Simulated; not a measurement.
# B2ClFH2: harmonic frequencies at the relaxed geometry in Python

At which frequencies does B2ClFH2 vibrate? The task is harmonic frequencies at the relaxed geometry, for B2ClFH2.

Computed with an electronic-structure code, driven from Python. Level of theory: Hartree-Fock/cc-pVDZ.

## Step 1: The structure

Bond lengths: F1–B2 1.477 Å, B2–B3 1.677 Å, B3–Cl4 1.753 Å, B2–H5 1.181 Å, B3–H6 1.198 Å. Angles: F1–B2–B3 121.2°, F1–B2–H5 117.7°, B3–B2–H5 121.1°, B2–B3–Cl4 119.2°, B2–B3–H6 117.9°, Cl4–B3–H6 122.9°.

The script holds or builds the structure itself.

## Step 2: Script

Input file run_freq.py:

```python
'''Harmonic frequencies of B2ClFH2 at its relaxed geometry.'''

import dft as az
import numpy as np

BASIS_SET = 'cc-pVDZ'
FUNCTIONAL = 'HF'

geometry_ang = [
    ('F', (0.9614, -1.3052, -1.1535)),
    ('B', (0.7921, -0.0882, -0.3341)),
    ('B', (-0.6766, 0.2753, 0.3903)),
    ('Cl', (-2.0325, -0.8123, 0.1649)),
    ('H', (1.731, 0.6145, -0.1957)),
    ('H', (-0.7333, 1.2518, 1.0819)),
]
molecule = az.Crystal.molecule()
for symbol, xyz in geometry_ang:
    molecule = molecule.atom(symbol, xyz)

setup = (
    molecule.calculation()
    .basis(gaussian=BASIS_SET)
    .functional(FUNCTIONAL)
)
symbols = [site.symbol for site in molecule.cartesian_sites]
start = np.array([site.position_ang for site in molecule.cartesian_sites], dtype=float)
rep = setup.relax(force_tolerance=0.003).run(threads=1).report
end = np.array(rep['positions_ang'])

print('final positions (A) and the move of each atom')
for symbol, xyz, old in zip(symbols, end, start):
    print(f'{symbol:2s} {xyz[0]:10.5f} {xyz[1]:10.5f} {xyz[2]:10.5f}   {np.linalg.norm(xyz - old):7.4f}')

# frequencies need a stationary point, so they are taken at the relaxed geometry
minimum = az.Crystal.molecule()
for symbol, place in zip(symbols, end):
    minimum = minimum.atom(symbol, place.tolist())
vibrating = (
    minimum.calculation()
    .basis(gaussian=BASIS_SET)
    .functional(FUNCTIONAL)
    .phonons(temperatures=(200, 600, 100))
)
vib = vibrating.run(threads=1).report['vibrations']
sums = vib['harmonic_sums']
modes = [m['omega_inv_cm'] for m in sums['modes_at_gamma'] if m['rigid_motion'] == 'no']
print('frequencies (1/cm):', ' '.join(f'{w:.0f}' for w in modes))
print('imaginary modes:', sum(w < 0 for w in modes), ' zero-point energy:', round(sums['zero_point_energy_ev'], 4), 'eV')
print('T (K)   F_vib (eV)   S_vib (meV/K)   C_vib (meV/K)')
for row in zip(sums['temperatures_k'], sums['vibrational_free_energy_ev'], vib['entropy_ev_per_k'], vib['heat_capacity_ev_per_k']):
    print(f'{row[0]:6.1f} {row[1]:11.4f} {1000 * row[2]:13.4f} {1000 * row[3]:15.4f}')
```

## Step 3: The calls as engine input

The package turns the script's settings into the engine's input (first run):

```yaml
crystal:
  periodic: [false, false, false]
  atoms:
    - { symbol: F, position_ang: [0.9614, -1.3052, -1.1535] }
    - { symbol: B, position_ang: [0.7921, -0.0882, -0.3341] }
    - { symbol: B, position_ang: [-0.6766, 0.2753, 0.3903] }
    - { symbol: Cl, position_ang: [-2.0325, -0.8123, 0.1649] }
    - { symbol: H, position_ang: [1.731, 0.6145, -0.1957] }
    - { symbol: H, position_ang: [-0.7333, 1.2518, 1.0819] }
basis:
  gaussian:
    orbitals: cc-pVDZ
hamiltonian:
  xc: hf
relax:
  f_tol: 0.003
```

## Step 4: The run

Started as:

```
> python run_freq.py
```

The program printed:

```text
final positions (A) and the move of each atom
F     0.95548   -0.39947   -1.64972    1.0328
B     0.82603   -0.14707   -0.34792    0.0693
B    -0.69949    0.29401    0.29466    0.1001
Cl   -1.72990   -0.97314    0.98678    0.8905
H     1.82080   -0.24507    0.31956    1.0062
H    -1.13082    1.40663    0.35044    0.8468
frequencies (1/cm): 81 207 300 666 836 908 950 1140 1167 1389 2711 2756
imaginary modes: 0  zero-point energy: 0.8128 eV
T (K)   F_vib (eV)   S_vib (meV/K)   C_vib (meV/K)
 200.0      0.7919        0.2364          0.2523
 300.0      0.7620        0.3605          0.3692
 400.0      0.7199        0.4823          0.4805
 500.0      0.6657        0.5997          0.5712
 600.0      0.6001        0.7104          0.6427
```

Wall time 48 s (1 thread of Arm Neoverse V2, shared host); peak memory 0.2 GiB.

## Step 5: What changed from run to run

The engine's inputs for the other runs:

Run 2, against run 1:

```diff
@@ -4,6 +4,6 @@
-    - { symbol: F, position_ang: [0.9614, -1.3052, -1.1535] }
-    - { symbol: B, position_ang: [0.7921, -0.0882, -0.3341] }
-    - { symbol: B, position_ang: [-0.6766, 0.2753, 0.3903] }
-    - { symbol: Cl, position_ang: [-2.0325, -0.8123, 0.1649] }
-    - { symbol: H, position_ang: [1.731, 0.6145, -0.1957] }
-    - { symbol: H, position_ang: [-0.7333, 1.2518, 1.0819] }
+    - { symbol: F, position_ang: [0.9554805288023064, -0.39946759954757166, -1.649720166708564] }
+    - { symbol: B, position_ang: [0.8260271831621089, -0.147066421155991, -0.34792302828192245] }
+    - { symbol: B, position_ang: [-0.6994851796926909, 0.2940050475302561, 0.294664405697471] }
+    - { symbol: Cl, position_ang: [-1.729904730698222, -0.9731353028350735, 0.9867786493052586] }
+    - { symbol: H, position_ang: [1.820804406487866, -0.24507059462121253, 0.31955808951834086] }
+    - { symbol: H, position_ang: [-1.1308222080613675, 1.4066348706295928, 0.3504420504694163] }
@@ -15,2 +15,5 @@
-relax:
-  f_tol: 0.003
+phonons:
+  temperatures:
+    t_min: 200.0
+    t_max: 600.0
+    t_step: 100.0
```

## Step 6: Run by run

The 2 runs, in the order started:

```
run  kind of run  energy from run 1 (eV)  SCF cycles in all  CPU time (s)
  1   relaxation                  0.0000                204            22
  2      phonons                  0.0000                336            26
```

## Step 7: Path of the relaxation of run 1

The steps of the relaxation:

```
step  E - E(step 1) (eV)  largest force component (eV/Å)
   1              0.0000                          3.6162
   2             -0.3708                          2.2252
   3             -0.4181                          0.8332
   4             -0.4487                          0.8349
   5             -0.4600                          0.4563
   6             -0.4695                          0.0397
   7             -0.4699                          0.0486
   8             -0.4746                          0.0902
   9             -0.4928                          0.3078
  10             -0.4793                          1.0536
  11             -0.5094                          0.2536
  12             -0.5278                          0.2003
  13             -0.5540                          0.1646
  14             -0.5588                          0.6496
  15             -0.4557                          1.5769
  16             -0.5835                          0.1510
  17             -0.5851                          0.0848
  18             -0.5854                          0.0104
  19             -0.5854                          0.0041
  20             -0.5854                          0.0013
```

Step 1 is the start. Steps 10, 15 were tried and not accepted.

Before: Bond lengths: F1–B2 1.477 Å, B2–B3 1.677 Å, B3–Cl4 1.753 Å, B2–H5 1.181 Å, B3–H6 1.198 Å. Angles: F1–B2–B3 121.2°, F1–B2–H5 117.7°, B3–B2–H5 121.1°, B2–B3–Cl4 119.2°, B2–B3–H6 117.9°, Cl4–B3–H6 122.9°.

After: Bond lengths: F1–B2 1.332 Å, B2–B3 1.713 Å, B3–Cl4 1.774 Å, B2–H5 1.202 Å, B3–H6 1.195 Å. Angles: F1–B2–B3 120.1°, F1–B2–H5 116.5°, B3–B2–H5 123.3°, B2–B3–Cl4 118.7°, B2–B3–H6 125.4°, Cl4–B3–H6 115.9°.

## Step 8: Harmonic frequencies

Frequencies (cm⁻¹; negative: imaginary): 81, 207, 300, 666, 836, 908, 950, 1140, 1167, 1389, 2711, 2756.

## Step 9: Outcome

| quantity | value |
| --- | --- |
| runs compared | 2 |
| moves of the relaxation of run 1 | 17 |
| energy gained in run 1 | 0.585 eV |
| last largest force component of run 1 | 0.0013 eV/Å |
| highest frequency | 2756 cm⁻¹ |
| imaginary modes | 0 |
| zero-point energy | 0.813 eV |

**Reading.** Run 1: The relaxation took 17 moves; the largest shift is 1.033 Å, of atom 1 (F). All frequencies are real, so the geometry is a minimum. The values are harmonic; measured fundamentals also hold anharmonic shifts, mostly downward for stretches. The frequencies are harmonic and unscaled, in a modest basis.
